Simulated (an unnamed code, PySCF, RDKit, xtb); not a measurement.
# Solving Si3H6F+, step by step, part 3 of 3

Given the formula Si3H6F+ (charge +1) and nothing else, which arrangement of the atoms is the most stable in the gas at 200 K, and what are its properties?

xtb, the unnamed code and PySCF; isolated molecules.

## 16. NMR shieldings (GIAO PBE0/pcSseg-1)

An in-house driver calls PySCF's response routines at GIAO PBE0/pcSseg-1; it has no typed input.

Output:

```text
coarse grid: 9680 points
cycle   1  E = -971.1046056290  dE =  2.766e-01  |g| = 4.377e-01  |ddm| = 2.799e+00
cycle   2  E = -971.0917266490  dE =  1.288e-02  |g| = 5.761e-01  |ddm| = 7.881e-01
cycle   3  E = -971.1453336893  dE = -5.361e-02  |g| = 8.653e-02  |ddm| = 3.915e-01
cycle   4  E = -971.1467692097  dE = -1.436e-03  |g| = 1.248e-02  |ddm| = 1.017e-01
cycle   5  E = -971.1468100480  dE = -4.084e-05  |g| = 1.999e-03  |ddm| = 1.802e-02
cycle   6  E = -971.1468112812  dE = -1.233e-06  |g| = 4.766e-04  |ddm| = 3.173e-03
final grid: 79616 points
cycle   7  E = -971.1746330554  dE = -1.311e-05  |g| = 3.768e-03  |ddm| = 9.812e-03
cycle   8  E = -971.1746305904  dE =  2.465e-06  |g| = 5.532e-03  |ddm| = 5.666e-03
cycle   9  E = -971.1746349766  dE = -4.386e-06  |g| = 3.231e-04  |ddm| = 3.248e-03
cycle  10  E = -971.1746349871  dE = -1.058e-08  |g| = 5.056e-05  |ddm| = 2.605e-04
cycle  11  E = -971.1746349876  dE = -4.952e-10  |g| = 1.733e-05  |ddm| = 8.042e-05
converged SCF energy = -971.1746349876

GIAO shielding tensors (ppm)
atom      isotropic    diamagn.    paramagn.     s11        s22        s33       span
  0 F      399.265     478.061     -78.796    363.016    381.457    453.322     90.306
  1 Si     213.728     877.580    -663.852     24.177    209.460    407.547    383.371
  2 Si     429.793     880.713    -450.920    400.191    425.013    464.174     63.982
  3 Si     213.685     877.795    -664.110     24.087    209.426    407.543    383.456
  4 H       24.196      26.718      -2.522     21.160     23.188     28.240      7.081
  5 H       24.196      27.306      -3.111     21.161     23.190     28.236      7.075
  6 H       26.067      28.028      -1.961     23.041     23.628     31.531      8.491
  7 H       26.066      27.568      -1.503     23.042     23.626     31.529      8.487
  8 H       24.195      27.604      -3.409     21.161     23.190     28.235      7.075
  9 H       24.195      27.016      -2.821     21.159     23.188     28.239      7.081
```

Isotropic shieldings, averaged over atoms that the bond graph makes equivalent (absolute, not shifts):

| atoms | shielding (ppm) |
| --- | --- |
| F1 | 399.3 |
| Si2, Si4 | 213.7 |
| Si3 | 429.8 |
| H5, H6, H9, H10 | 24.20 |
| H7, H8 | 26.07 |

## 17. One electron fewer at the same geometry (PBE0/def2-TZVPD)

Input file input.yaml:

```yaml
basis:
  gaussian:
    orbitals: def2-TZVPD
crystal:
  periodic: [false, false, false]
  atoms:
    - {symbol: F, position_ang: [-2.427222, -0.200157, 0.372878]}
    - {symbol: Si, position_ang: [-1.390686, -1.712612, 0.272601]}
    - {symbol: Si, position_ang: [0.468488, -0.299979, 0.610437]}
    - {symbol: Si, position_ang: [-1.319448, 1.238918, 0.645195]}
    - {symbol: H, position_ang: [-1.929634, -2.520916, 1.388901]}
    - {symbol: H, position_ang: [-1.715473, -2.209828, -1.082865]}
    - {symbol: H, position_ang: [1.353586, -0.171650, -0.574760]}
    - {symbol: H, position_ang: [1.134268, -0.481947, 1.925056]}
    - {symbol: H, position_ang: [-1.612198, 2.072021, -0.542342]}
    - {symbol: H, position_ang: [-1.826121, 1.769260, 1.930488]}
total_charge: 2
magnetization:
  spin_polarized: true
  initial_magnetization: 1
hamiltonian:
  xc: pbe0
```

Command:

```sh
$ dft run input.yaml --threads 2 --pin off --max-ram 4350MiB --events-out events.jsonl --progress --plain --runs-dir runs
```

Output (excerpt; [...] marks lines left out):

```text
Warning: RAYON_NUM_THREADS=2 ignored (pool sized by the plan → 2); use --threads N
[... 2 set-up lines as earlier in the session ...]
[...]
1391 factors; their error is unknown
[...]
mean field -26415.19194504 eV, -970.7403991200 hartree, gradient 4.2e-5 eV, S^2 0.759081; 0 other end points of the search recorded, 0 dependent functions left out
reference -26415.19198429 eV, -970.7404005624 hartree; 28, 27 occupied and 195, 196 virtual orbitals, 1391 factors
Total energy: -26415.19198429 eV, -970.7404005624 hartree
```

Wall time 13 s (2 threads of AMD EPYC 7R43 (Zen 3), shared host); peak memory 0.81 GiB.

Difference from the parent: 15.02 eV.

## 18. One electron more at the same geometry (PBE0/def2-TZVPD)

Changes to input.yaml since step 17:

```diff
@@ -1,4 +1 @@
-basis:
-  gaussian:
-    orbitals: def2-TZVPD
 crystal:
@@ -16,3 +13,5 @@
     - {symbol: H, position_ang: [-1.826121, 1.769260, 1.930488]}
-total_charge: 2
+basis:
+  gaussian:
+    orbitals: def2-TZVPD
 magnetization:
@@ -22 +21,3 @@
   xc: pbe0
+scf:
+  lower_state_search: "off"
```

Command:

```sh
$ dft run input.yaml --threads 2 --pin off --max-ram 4350MiB --events-out events.jsonl --progress --plain --runs-dir runs
```

Output (excerpt; [...] marks lines left out):

```text
Warning: RAYON_NUM_THREADS=2 ignored (pool sized by the plan → 2); use --threads N
[... 2 set-up lines as earlier in the session ...]
[...]
1391 factors; their error is unknown
[...]
mean field -26435.61483620 eV, -971.4909265270 hartree, gradient 4.9e-6 eV, S^2 0.758822; 0 other end points of the search recorded, 0 dependent functions left out
reference -26435.61488530 eV, -971.4909283313 hartree; 29, 28 occupied and 194, 195 virtual orbitals, 1391 factors
Total energy: -26435.61488530 eV, -971.4909283313 hartree
Checks for a lower state left out: stability, starts, cluster_reference, orbital_swaps, neighbouring_geometries, increment
```

Run time: 12 s. Hardware: 2 threads of AMD EPYC 7R43 (Zen 3), shared host; peak memory 0.74 GiB.

Parent less the species with the added electron: 5.40 eV.

## 19. The triplet at the same geometry (PBE0/def2-TZVPD)

Input file input.yaml:

```yaml
crystal:
  periodic: [false, false, false]
  atoms:
    - symbol: F
      position_ang: [-2.427222, -0.200157, 0.372878]
    - symbol: Si
      position_ang: [-1.390686, -1.712612, 0.272601]
    - symbol: Si
      position_ang: [0.468488, -0.299979, 0.610437]
    - symbol: Si
      position_ang: [-1.319448, 1.238918, 0.645195]
    - symbol: H
      position_ang: [-1.929634, -2.520916, 1.388901]
    - symbol: H
      position_ang: [-1.715473, -2.209828, -1.082865]
    - symbol: H
      position_ang: [1.353586, -0.171650, -0.574760]
    - symbol: H
      position_ang: [1.134268, -0.481947, 1.925056]
    - symbol: H
      position_ang: [-1.612198, 2.072021, -0.542342]
    - symbol: H
      position_ang: [-1.826121, 1.769260, 1.930488]
basis:
  gaussian:
    orbitals: def2-TZVPD
total_charge: 1
magnetization:
  spin_polarized: true
  initial_magnetization: 2
hamiltonian:
  xc: {name: PBE0}
```

Command:

```sh
$ dft run input.yaml --threads 2 --pin off --max-ram 4350MiB --events-out events.jsonl --progress --plain --runs-dir runs
```

Output (excerpt; [...] marks lines left out):

```text
Warning: RAYON_NUM_THREADS=2 ignored (pool sized by the plan → 2); use --threads N
[... 2 set-up lines as earlier in the session ...]
[...]
1391 factors; their error is unknown
[...]
mean field -26426.15476958 eV, -971.1432754912 hartree, gradient 3.6e-5 eV, S^2 2.006098; 4 other end points of the search recorded, 0 dependent functions left out
reference -26426.15481337 eV, -971.1432771002 hartree; 29, 27 occupied and 194, 196 virtual orbitals, 1391 factors
Total energy: -26426.15481337 eV, -971.1432771002 hartree
```

It took 26 s on 2 threads of AMD EPYC 7R43 (Zen 3), shared host; peak memory 0.82 GiB.

It lies 4.06 eV above the singlet.

## 20. What came out

This closing draws on all 3 parts.

| quantity | value |
| --- | --- |
| lowest structure found | [F+]1[SiH2][SiH2][SiH2]1, singlet, C2v |
| next finalist | F[Si+]([SiH3])[SiH3], singlet, 8.0 kcal/mol higher in G |
| share at equilibrium, among the finalists | 100.0 % |
| funnel | 14 starts, 14 minima at GFN2-xTB, 12 screening runs, 6 relaxed, 3 ranked |
| harmonic wavenumbers, lowest and highest (r2SCAN-D4/def2-SVP) | 89 and 2323 cm⁻¹ |
| rotational constants, same geometry | 0.1305, 0.1104, 0.06414 cm⁻¹ |
| HOMO energy (PBE0/def2-TZVPD) | -13.08 eV |
| LUMO energy (PBE0/def2-TZVPD) | -7.02 eV |
| HOMO–LUMO gap (PBE0/def2-TZVPD) | 6.06 eV |
| lowest excitation (TD-CAM-B3LYP/def2-SVPD) | 5.18 eV (f = 0.096) |
| lowest triplet excitation, same level, Tamm-Dancoff | 4.37 eV |
| vertical ionisation energy | 15.02 eV |
| vertical recombination energy (electron added) | 5.40 eV |
| vertical triplet less singlet | +4.06 eV |

The lowest structure found is `[F+]1[SiH2][SiH2][SiH2]1`. Among the finalists first place is clear (8.0 kcal/mol); structures outside the list aren't covered. r2SCAN-D4/def2-SVP, relaxed, HF/def2-SVP and MP2/def2-SVP already put its bonding pattern lowest among the structures in one piece. Lowest found is not proven lowest: the search is finite, and each finalist counts with one conformer. Patterns outside the rules of the enumeration were met only by chance.
